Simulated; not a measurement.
**A two-dimensional sheet of InAs of the honeycomb type: a line through a two-coordinate scan**

How does the energy of a two-dimensional sheet of InAs of the honeycomb type (2 atoms in the cell) vary with lattice constant a of the sheet (both vectors scaled alike), at buckling: height of In1 above As2 = 0.287 Å?

Computed with an electronic-structure code (DFT PBE+D3(BJ), scalar-relativistic, plane waves, PAW, unless a step's input says otherwise).

30 further runs of the same task are left out: 30 set aside as unsound or not needed.

### 1 The system as given

It takes space group P3m1 (No. 156, trigonal). Conventional cell: a = 4.119 Å, b = 4.119 Å, c = 28.000 Å, α = 90.00°, β = 90.00°, γ = 120.00°. In (site symmetry 3m) is surrounded by 3 As at 2.40 Å. Around As (site symmetry 3m) lie 3 In at 2.40 Å.

Structure file:

```cif
data_structure
_symmetry_space_group_name_H-M 'P3m1'
_symmetry_Int_Tables_number 156
_cell_length_a 4.1190
_cell_length_b 4.1190
_cell_length_c 28.0000
_cell_angle_alpha 90.000
_cell_angle_beta 90.000
_cell_angle_gamma 120.000
_cell_volume 411.41
loop_
_atom_site_label
_atom_site_type_symbol
_atom_site_symmetry_multiplicity
_atom_site_Wyckoff_symbol
_atom_site_fract_x
_atom_site_fract_y
_atom_site_fract_z
_atom_site_occupancy
In1 In 1 b 0.33333 0.66667 0.50512 1
As1 As 1 c 0.66667 0.33333 0.49488 1
```

This is the geometry of the first run shown, built on a cell relaxed beforehand with the same method.

### 2 The scan

Atoms count from 1 in the order of the input.

The lattice constant and the buckling of a sheet are varied, nothing relaxed.

The axes are (1) lattice constant a of the sheet (both vectors scaled alike): 8 values from 4.119 to 4.509 Å; (2) buckling: height of In1 above As2: 8 values from 0.000 to 1.004 Å.

Nothing else is relaxed. Points are written as (first, second).

### 3 The run at (4.119 Å, 0.287 Å)

The sheet is isolated along c: the input cuts the Coulomb interaction between periodic copies.

File input.yaml:

```yaml
crystal:
  lattice:
    - [4.119, 0.0, 0.0]
    - [-2.0595, 3.5671586382, 0.0]
    - [0.0, 0.0, 28.0]
  atoms:
    - { symbol: In, position: [0.3333333333, 0.6666666667, 0.505125] }
    - { symbol: As, position: [0.6666666667, 0.3333333333, 0.494875] }
  periodic: [true, true, false]
basis:
  ecutwfc: 420
kpoints:
  mp_grid: { grid: [9, 9, 1] }
hamiltonian:
  xc: pbe
  pseudopotentials: { kind: paw, paw: { folder: soft_1 } }
  dispersion: d3bj
scf:
  occupations: { method: gaussian, width: 0.01 }
output:
  forces: true
  stress: true
  eigenvalues: true
  write_density: true
  write_potential: true
  elf: true
  volumetric_format: npy
```

The run is started by

```bash
> dft run input.yaml --threads 1 --pin off --max-ram 3072MiB --backend cpu --events-out ev --progress --plain --runs-dir out
```

Output:

```text
Warning: RAYON_NUM_THREADS=1 ignored (pool sized by the plan → 1); use --threads N
Engine: dft, x86_64-unknown-linux-gnu
Pseudopotentials: kind: paw
Pseudopotential: In, paw, valence charge 13, recommended cutoff 420 eV (normal), <dir>
Pseudopotential: As, paw, valence charge 15, recommended cutoff 420 eV (normal), <dir>
Functional definition: PBE
  parameter kappa = 0.804
  parameter beta = 0.06672455060314922
  exchange = pbe_x(kappa = kappa, mu = beta*pi^2/3)
  correlation = pbe_c(beta = beta)
Crystal: 2 atoms, lattice volume = 411.408 Å³
Basis set: ecut = 420 eV, 7929 PW (Γ), exchange–correlation on 60×60×384 points (8 copies of the dense FFT grid, shifted against one another)
Bands: 18, of which v1, the nominal top of the filled ones, is band 14 counted from 1 (13 counted from 0)
Symmetry: 6 space group operations
Space group: P3m1 (ITA 156), of the structure as read, at distance tolerance 7.4e-5 Å
k-points: 12 of 81 (time reversal used)
Non-local potential: In, projectors of the file, l = 0: 2, l = 1: 2, l = 2: 2, l = 3: 1
Non-local potential: As, projectors of the file, l = 0: 2, l = 1: 2, l = 2: 3, l = 3: 1
PAW form: soft (Blöchl's): semilocal exchange-correlation on the pseudo side does not see the compensation charge
PAW one-centre angular grid: In, 590 points (default); XC on 64 Gauss nodes
PAW one-centre angular grid: As, 590 points (default); XC on 64 Gauss nodes
Initial density: superposition of atomic densities (neutral atoms: chi_scale 0, normalization atom)
Initial wavefunctions: pseudopotential atomic-orbital guess
Functional: x = pbe(κ = 0.804, μ = 0.2195149727645171), c = pbe(β = 0.06672455060314922)
SCF iter   1: F=—  HF=-10454.049585 eV  |F-HF|=—  |Δ(HF+E_count)|=         —  Δρ=1.42e-2  dr2=1.73e0  ethr=3.10e-3  ⟨swp⟩=11.3  Hψ=1660  notcnv=0
preconditioner: auto → none  [insulator: Δε(μ)=1.436 eV  Ē_g=14.382 eV  σ=0.010 eV  W_gap=1.00  n_scr=14 (ndim 8)  ℏωp=7.8 eV  f_vac=0.808  D(μ)=0.00/eV (n_scr^D=0)  ε∞_Penn≈1.3]
SCF iter   2: F=—  HF=-10453.633181 eV  |F-HF|=—  |Δ(HF+E_count)|=   4.16e-1  Δρ=6.78e-3  dr2=4.70e-1  ethr=3.10e-3  ⟨swp⟩=4.8  Hψ=596  notcnv=0
SCF iter   3: F=—  HF=-10453.574146 eV  |F-HF|=—  |Δ(HF+E_count)|=   5.90e-2  Δρ=3.77e-3  dr2=1.98e-1  ethr=1.68e-3  ⟨swp⟩=5.2  Hψ=902  notcnv=0
SCF iter   4: F=—  HF=-10453.540876 eV  |F-HF|=—  |Δ(HF+E_count)|=   3.33e-2  Δρ=1.90e-3  dr2=2.12e-2  ethr=7.08e-4  ⟨swp⟩=4.1  Hψ=417  notcnv=0
SCF iter   5: F=—  HF=-10453.539822 eV  |F-HF|=—  |Δ(HF+E_count)|=   1.05e-3  Δρ=6.11e-4  dr2=1.21e-3  ethr=7.57e-5  ⟨swp⟩=4.2  Hψ=480  notcnv=0
SCF iter   6: F=—  HF=-10453.539794 eV  |F-HF|=—  |Δ(HF+E_count)|=   2.73e-5  Δρ=1.71e-4  dr2=6.44e-5  ethr=4.31e-6  ⟨swp⟩=4.5  Hψ=598  notcnv=0
SCF iter   7: F=—  HF=-10453.539856 eV  |F-HF|=—  |Δ(HF+E_count)|=   6.21e-5  Δρ=4.57e-5  dr2=4.75e-6  ethr=2.30e-7  ⟨swp⟩=3.2  Hψ=446  notcnv=0
SCF iter   8: F=-10453.539859 eV  HF=-10453.539859 eV  |F-HF|=8.42e-8  |Δ(HF+E_count)|=   2.61e-6  Δρ=5.33e-6  dr2=7.41e-8  ethr=3.57e-10  ⟨swp⟩=16.7  Hψ=2470  notcnv=0
SCF 1 converged in 8 iterations: F = -10453.539859 eV  dr2 = 7.41e-8
WARN: The input density's exchange-correlation potential varies sharply where the density is thin. Do not read a vacuum level from v_tot or v_xc, or from such a field of the output density. On a cell that repeats whose density bears no net charge and no dipole along the vacuum's axis use v_es (v_loc + v_h of the components); under efield.dipole_correction with no amplitude use v_es + v_field, which holds any external_charges[].barrier, or the levels of the report's work_function block, which leave it out; under a non-zero efield.amplitude the vacuum is tilted and has no level; on a cell that repeats and bears such a dipole with no correction it is tilted too, and efield.dipole_correction with no amplitude gives each side of its ramp a level where efield: is served; in a cell that repeats whose density bears a net charge (total_charge, or a fill off its count) it is curved and has none; of a slab under crystal.periodic whose density bears no net charge use v_es, which has a level on each side, short of where the two are joined; of another it falls or rises all the way out and has none; of a slab beside external_charges read slab_vacuum_level instead, which it has where they leave it neutral. The grid or the basis barely resolves most such structure, and the values can differ between equally converged runs; as a rule a tighter scf.convergence.dr2_threshold does not remove it. Where the density itself ripples (under the LDA too) a higher basis.ecutwfc lessens it. The files hold the spikes' plane waves up to the density's cutoff. Files: v_tot and the like, and their columns of v_z.tsv (output.write_potential); v_xc and the like, and their columns of v_comp_z.tsv (output.write_potential_components); where files of the output density stand in their place, no point of their own thin density is over the threshold below, and this is of outcome.potential() and, of a run that writes arrays (npy), the arrays of these names. Measured: with its Gaussian average of σ = 0.25 Å subtracted twice, the exchange-correlation potential is over 0.1 eV at 1309 of the grid points where the equally averaged density (valence and model cores) is under 1e-3 e/Å³, and 0.368 eV at the most among them, at an averaged density of 2.6e-8 e/Å³. See output.write_potential in the manual, Limitations
SCF converged after 8 iterations
Free energy (F): -10453.539859 eV
Harris-Foulkes:  -10453.539859 eV  (|F-HF|=8.42e-8)
Internal energy: -10453.539859 eV  (E = F + TS)
E sigma→0 (E₀):  -10453.539859 eV
Fermi energy:    -4.466604 eV
--- Per-component energies (eV) ---
  E_band       = -664.642519
  E_kinetic    = 319.932590
  E_local      = -33986.219136  (includes V_loc(G=0)·N_el)
  E_nonlocal   = -66.228638
  E_hartree    = 16810.879720
  E_xc         = -214.505716
  E_vxc        = -164.540706  (∫ρ·V_xc dr)
  E_paw        = -6222.674964  (= ΣΔE_a)
  E_vpaw       = -389.339052  (= ΣTr[D̂ρ^β])
  E_aug_tail   = 0.000168  (compensation charges beyond the density's cutoff)
  E_ewald      = 12905.578495
  E_disp       = -0.302378  (pairwise vdW)
  E_smearing   = -0.000000  (= −TS)
  E_closure    = 0.000000  (closes the sum)
  Σ components = -10453.539859   (vs F -10453.539859, Δ=0.00e0)
--- Forces (eV/Å), atoms counted from 1 ---
  atom   1  In    -0.00000000    -0.00000000     0.67379033
  atom   2  As    -0.00000000     0.00000000    -0.67382966
  max |Σ_I F_I| component: 3.93e-5 eV/Å
--- 2D stress c σ (N/m, compression-positive) ---
        6.721196       0.000000       0.000000
        0.000000       6.721196       0.000000
        0.000000       0.000000       0.000000
  P = ½ c Tr σ = 6.7212 N/m
--- Band table (eV; the first three rows and the last of 12) ---
  k-point 0: bands = ["-39.6299", "-39.6299", "-39.5339", "-39.5339", "-39.5192", "-19.6116", "-19.4714", "-19.4714", "-19.2248", "-19.2248", "-16.1562", "-7.1814", "-5.1761", "-5.1761", "-3.9424", "-1.1606 (-1.1607°)", "-0.2292", "0.1440"]
  k-point 1: bands = ["-39.6302", "-39.6300", "-39.5339", "-39.5339", "-39.5191", "-19.6194", "-19.4571", "-19.4537", "-19.2297", "-19.2253", "-16.0487", "-7.1221", "-6.4023", "-5.4530", "-2.9144", "-1.0190 (-1.0191°)", "-0.1302", "0.0696"]
  k-point 2: bands = ["-39.6309", "-39.6302", "-39.5340", "-39.5339", "-39.5188", "-19.6407", "-19.4208", "-19.4090", "-19.2419", "-19.2266", "-15.7349", "-8.2775", "-6.5729", "-6.0267", "-2.3321", "-0.9839 (-0.9839°)", "0.0030", "0.3852"]
  k-point 11: bands = ["-39.6320", "-39.6310", "-39.5341", "-39.5340", "-39.5181", "-19.6570", "-19.3456", "-19.3372", "-19.2583", "-19.2413", "-14.5013", "-10.7689", "-8.5491", "-4.9909", "-2.7160", "0.6067", "0.8779", "2.1059"]
  ° read free of the cell's end (the report's vacuum.weakly_bound_levels)
```

Run time: 11 s. Hardware: 1 thread of Intel Xeon Platinum 8488C (Sapphire Rapids), shared host; peak memory 0.56 GiB.

From the log: gap on the mesh 1.05 eV; ionisation potential 4.75 eV (top face), 5.24 eV (bottom face); electron affinity 3.70 eV (top face), 4.19 eV (bottom face).

Density in a lattice plane of the grid's cell (edges 4.12 and 28.00 Å, at 0.333 of the third edge), which holds As.

Values in e/Å³, 12 rows by 6 columns:
```
 0.00  0.00  0.00  0.00  0.00  0.00
 0.00  0.00  0.00  0.00  0.00  0.00
 0.00  0.00  0.00  0.00  0.00  0.00
 0.00  0.00  0.00  0.00  0.00  0.00
 0.01  0.00  0.01  0.01  0.01  0.01
 0.30  0.24  0.30  1.59 38.61  1.58
 0.01  0.00  0.01  0.01  0.01  0.01
 0.00  0.00  0.00  0.00  0.00  0.00
 0.00  0.00  0.00  0.00  0.00  0.00
 0.00  0.00  0.00  0.00  0.00  0.00
 0.00  0.00  0.00  0.00  0.00  0.00
 0.00  0.00  0.00  0.00  0.00  0.00
```
Columns run along the first of these edges and rows up along the second, over one cell in 6 and 12 even steps from the bottom left corner. Atoms in the plane (fractional): As at (0.67, 0.49).

ELF in the same plane.

Ten even steps from ' ' (0.00) to '@' (0.83):
```
            
            
            
            
            
            
            
        ..  
--::--##%%##
++::++**  **
==..==@@@@@@
      ..--..
            
            
            
            
            
            
            
            
```
Columns run along the first of these edges and rows up along the second, over one cell in 6 and 20 even steps from the bottom left corner. Atoms in the plane (fractional): As at (0.67, 0.49).

Both are smooth fields of the valence electrons: close to the nuclei they are not physical.

Maxima of ELF outside the ion cores: 0.83 beside As, off the lines to its neighbours, 1.3 Å from As.

### 4 Point (4.174 Å, 0.287 Å)

Changes to input.yaml since step 3:

```diff
@@ -2,4 +2,4 @@
   lattice:
-    - [4.119, 0.0, 0.0]
-    - [-2.0595, 3.5671586382, 0.0]
+    - [4.174, 0.0, 0.0]
+    - [-2.087, 3.6147900354, 0.0]
     - [0.0, 0.0, 28.0]
@@ -23,5 +23 @@
   eigenvalues: true
-  write_density: true
-  write_potential: true
-  elf: true
-  volumetric_format: npy
```

The run is started by

```bash
> dft run input.yaml --threads 1 --pin off --max-ram 3072MiB --backend cpu --events-out ev --progress --plain --runs-dir out
```

Output, cut to the lines that bear on the results:

```text
Warning: RAYON_NUM_THREADS=1 ignored (pool sized by the plan → 1); use --threads N
[...]
[... 4 set-up lines as earlier in the session ...]
[...]
Crystal: 2 atoms, lattice volume = 422.468 Å³
Basis set: ecut = 420 eV, 8175 PW (Γ), exchange–correlation on 60×60×384 points (8 copies of the dense FFT grid, shifted against one another)
Bands: 18, of which v1, the nominal top of the filled ones, is band 14 counted from 1 (13 counted from 0)
[... 1 set-up line as earlier in the session ...]
Space group: P3m1 (ITA 156), of the structure as read, at distance tolerance 7.5e-5 Å
k-points: 12 of 81 (time reversal used)
[...]
SCF iter   1: F=—  HF=-10454.178446 eV  |F-HF|=—  |Δ(HF+E_count)|=         —  Δρ=1.37e-2  dr2=1.70e0  ethr=3.10e-3  ⟨swp⟩=11.2  Hψ=1625  notcnv=0
[...]
SCF iter   9: F=-10453.682967 eV  HF=-10453.682967 eV  |F-HF|=3.77e-9  |Δ(HF+E_count)|=   3.42e-8  Δρ=1.44e-6  dr2=1.01e-8  ethr=3.57e-10  ⟨swp⟩=10.9  Hψ=1390  notcnv=0
[...]
SCF converged after 9 iterations
Free energy (F): -10453.682967 eV
[...]
E sigma→0 (E₀):  -10453.682967 eV
Fermi energy:    -4.610617 eV
[...]
--- Forces (eV/Å), atoms counted from 1 ---
  atom   1  In     0.00000000    -0.00000000     0.57772341
  atom   2  As    -0.00000000    -0.00000000    -0.57775012
[...]
--- 2D stress c σ (N/m, compression-positive) ---
        4.936332       0.000000       0.000000
        0.000000       4.936332       0.000000
        0.000000       0.000000       0.000000
  P = ½ c Tr σ = 4.9363 N/m
--- Band table (eV; the first three rows and the last of 12) ---
  k-point 0: bands = ["-39.6548", "-39.6548", "-39.5585", "-39.5585", "-39.5418", "-19.5829", "-19.4517", "-19.4517", "-19.2421", "-19.2421", "-16.0619", "-7.1002", "-5.2750", "-5.2750", "-4.2244", "-1.1712 (-1.1713°)", "-0.2331", "0.0402"]
[...]
  ° read free of the cell's end (the report's vacuum.weakly_bound_levels)
```

Wall time 9.2 s (1 thread of Intel Xeon Platinum 8488C (Sapphire Rapids), shared host); peak memory 0.56 GiB.

This gives gap on the mesh 0.77 eV; ionisation potential 4.76 eV (top face), 5.23 eV (bottom face); electron affinity 3.99 eV (top face), 4.46 eV (bottom face).

### 5 Grid point (4.230 Å, 0.287 Å)

Changes to input.yaml since step 4:

```diff
@@ -2,4 +2,4 @@
   lattice:
-    - [4.174, 0.0, 0.0]
-    - [-2.087, 3.6147900354, 0.0]
+    - [4.23, 0.0, 0.0]
+    - [-2.115, 3.663287458, 0.0]
     - [0.0, 0.0, 28.0]
```

The run is started by

```bash
> dft run input.yaml --threads 1 --pin off --max-ram 3072MiB --backend cpu --events-out ev --progress --plain --runs-dir out
```

Output, cut to the lines that bear on the results:

```text
[...]
SCF converged after 9 iterations
Free energy (F): -10453.788140 eV
[...]
E sigma→0 (E₀):  -10453.788140 eV
Fermi energy:    -4.749467 eV
[...]
--- Forces (eV/Å), atoms counted from 1 ---
  atom   1  In    -0.00000000    -0.00000000     0.49827114
  atom   2  As    -0.00000000     0.00000000    -0.49826867
[...]
--- 2D stress c σ (N/m, compression-positive) ---
        3.376589       0.000000       0.000000
        0.000000       3.376589       0.000000
        0.000000       0.000000       0.000000
  P = ½ c Tr σ = 3.3766 N/m
--- Band table (eV; the first three rows and the last of 12) ---
  k-point 0: bands = ["-39.6813", "-39.6813", "-39.5839", "-39.5839", "-39.5653", "-19.5617", "-19.4373", "-19.4373", "-19.2615", "-19.2615", "-15.9658", "-7.0237", "-5.3640", "-5.3640", "-4.4981", "-1.1791 (-1.1792°)", "-0.2386", "-0.0968"]
[...]
  ° read free of the cell's end (the report's vacuum.weakly_bound_levels)
```

Wall time 8.7 s (1 thread of Intel Xeon Platinum 8488C (Sapphire Rapids), shared host); peak memory 0.58 GiB.

From the log: gap on the mesh 0.50 eV (a mesh can miss band crossings, so it may be none).

### 6 Point (4.286 Å, 0.287 Å)

Changes to input.yaml since step 5:

```diff
@@ -2,4 +2,4 @@
   lattice:
-    - [4.23, 0.0, 0.0]
-    - [-2.115, 3.663287458, 0.0]
+    - [4.286, 0.0, 0.0]
+    - [-2.143, 3.7117848806, 0.0]
     - [0.0, 0.0, 28.0]
```

The run is started by

```bash
> dft run input.yaml --threads 1 --pin off --max-ram 3072MiB --backend cpu --events-out ev --progress --plain --runs-dir out
```

Output, cut to the lines that bear on the results:

```text
[...]
SCF converged after 8 iterations
Free energy (F): -10453.857529 eV
[...]
E sigma→0 (E₀):  -10453.857529 eV
Fermi energy:    -4.879320 eV
[...]
--- Forces (eV/Å), atoms counted from 1 ---
  atom   1  In     0.00000000    -0.00000000     0.43505429
  atom   2  As    -0.00000000     0.00000000    -0.43499947
[...]
--- 2D stress c σ (N/m, compression-positive) ---
        2.045666       0.000000       0.000000
        0.000000       2.045666       0.000000
        0.000000       0.000000       0.000000
  P = ½ c Tr σ = 2.0457 N/m
--- Band table (eV; the first three rows and the last of 12) ---
  k-point 0: bands = ["-39.7087", "-39.7087", "-39.6096", "-39.6096", "-39.5891", "-19.5473", "-19.4280", "-19.4280", "-19.2821", "-19.2821", "-15.8702", "-6.9545", "-5.4419", "-5.4419", "-4.7561", "-1.1852 (-1.1853°)", "-0.2461", "-0.2254"]
[...]
  ° read free of the cell's end (the report's vacuum.weakly_bound_levels)
```

Run time: 8.9 s. Hardware: 1 thread of Intel Xeon Platinum 8488C (Sapphire Rapids), shared host; peak memory 0.55 GiB.

Read from this run: gap on the mesh 0.25 eV (a mesh can miss band crossings, so it may be none).

### 7 The run at (4.342 Å, 0.287 Å)

Changes to input.yaml since step 6:

```diff
@@ -2,4 +2,4 @@
   lattice:
-    - [4.286, 0.0, 0.0]
-    - [-2.143, 3.7117848806, 0.0]
+    - [4.342, 0.0, 0.0]
+    - [-2.171, 3.7602823032, 0.0]
     - [0.0, 0.0, 28.0]
```

The run is started by

```bash
> dft run input.yaml --threads 1 --pin off --max-ram 3072MiB --backend cpu --events-out ev --progress --plain --runs-dir out
```

Output, cut to the lines that bear on the results:

```text
Warning: RAYON_NUM_THREADS=1 ignored (pool sized by the plan → 1); use --threads N
[...]
[... 4 set-up lines as earlier in the session ...]
[...]
Crystal: 2 atoms, lattice volume = 457.160 Å³
Basis set: ecut = 420 eV, 9015 PW (Γ), exchange–correlation on 60×60×384 points (8 copies of the dense FFT grid, shifted against one another)
Bands: 18, of which v1, the nominal top of the filled ones, is band 14 counted from 1 (13 counted from 0)
[... 1 set-up line as earlier in the session ...]
Space group: P3m1 (ITA 156), of the structure as read, at distance tolerance 7.7e-5 Å
k-points: 12 of 81 (time reversal used)
[...]
SCF iter   1: F=—  HF=-10454.356103 eV  |F-HF|=—  |Δ(HF+E_count)|=         —  Δρ=1.26e-2  dr2=1.64e0  ethr=3.10e-3  ⟨swp⟩=10.7  Hψ=1600  notcnv=0
[...]
SCF iter  10: F=-10453.895827 eV  HF=-10453.895827 eV  |F-HF|=2.92e-8  |Δ(HF+E_count)|=   3.73e-7  Δρ=1.19e-6  dr2=7.51e-9  ethr=3.57e-10  ⟨swp⟩=8.8  Hψ=988  notcnv=0
[...]
SCF converged after 10 iterations
Free energy (F): -10453.895827 eV
[...]
E sigma→0 (E₀):  -10453.895762 eV
Entropy (-TS):   -0.000130 eV (-0.065 meV/atom)
Fermi energy:    -4.995004 eV
[...]
--- Forces (eV/Å), atoms counted from 1 ---
  atom   1  In    -0.00000000    -0.00000000     0.37443729
  atom   2  As    -0.00000000     0.00000000    -0.37443988
[...]
--- 2D stress c σ (N/m, compression-positive) ---
        0.971880       0.000000       0.000000
        0.000000       0.971880       0.000000
        0.000000       0.000000       0.000000
  P = ½ c Tr σ = 0.9719 N/m
--- Band table (eV; the first three rows and the last of 12) ---
  k-point 0: bands = ["-39.7320", "-39.7320", "-39.6321", "-39.6321", "-39.6100", "-19.5274", "-19.4119", "-19.4119", "-19.2921", "-19.2921", "-15.7721", "-6.8929", "-5.5056", "-5.5056", "-4.9904", "-1.1905", "-0.3411", "-0.3411"]
[...]
  ° read free of the cell's end (the report's vacuum.weakly_bound_levels)
```

Run time: 13 s. Hardware: 1 thread of Intel Xeon Platinum 8488C (Sapphire Rapids), shared host; peak memory 0.57 GiB.

From the log: work function 4.78 eV (top face), 5.21 eV (bottom face); gap on the mesh 13 meV, too small against the smearing to count.

### 8 Grid point (4.397 Å, 0.287 Å)

Changes to input.yaml since step 7:

```diff
@@ -2,4 +2,4 @@
   lattice:
-    - [4.342, 0.0, 0.0]
-    - [-2.171, 3.7602823032, 0.0]
+    - [4.397, 0.0, 0.0]
+    - [-2.1985, 3.8079137004, 0.0]
     - [0.0, 0.0, 28.0]
```

The run is started by

```bash
> dft run input.yaml --threads 1 --pin off --max-ram 3072MiB --backend cpu --events-out ev --progress --plain --runs-dir out
```

Output, cut to the lines that bear on the results:

```text
[...]
SCF converged after 9 iterations
Free energy (F): -10453.912054 eV
[...]
E sigma→0 (E₀):  -10453.911984 eV
Entropy (-TS):   -0.000139 eV (-0.070 meV/atom)
Fermi energy:    -5.001854 eV
[...]
--- Forces (eV/Å), atoms counted from 1 ---
  atom   1  In    -0.00000000     0.00000000     0.30084278
  atom   2  As    -0.00000000    -0.00000000    -0.30082730
[...]
--- 2D stress c σ (N/m, compression-positive) ---
        0.173749       0.000000       0.000000
        0.000000       0.173749       0.000000
        0.000000       0.000000       0.000000
  P = ½ c Tr σ = 0.1737 N/m
--- Band table (eV; the first three rows and the last of 12) ---
  k-point 0: bands = ["-39.7506", "-39.7506", "-39.6518", "-39.6518", "-39.6287", "-19.4922", "-19.3795", "-19.3795", "-19.2818", "-19.2818", "-15.6710", "-6.8414", "-5.5514", "-5.5514", "-5.1896", "-1.1960", "-0.4378", "-0.4378"]
[...]
  ° read free of the cell's end (the report's vacuum.weakly_bound_levels)
```

Run time: 9.2 s. Hardware: 1 thread of Intel Xeon Platinum 8488C (Sapphire Rapids), shared host; peak memory 0.58 GiB.

Read from this run: work function 4.79 eV (top face), 5.21 eV (bottom face).

(Part 1 of 2 ends here.)
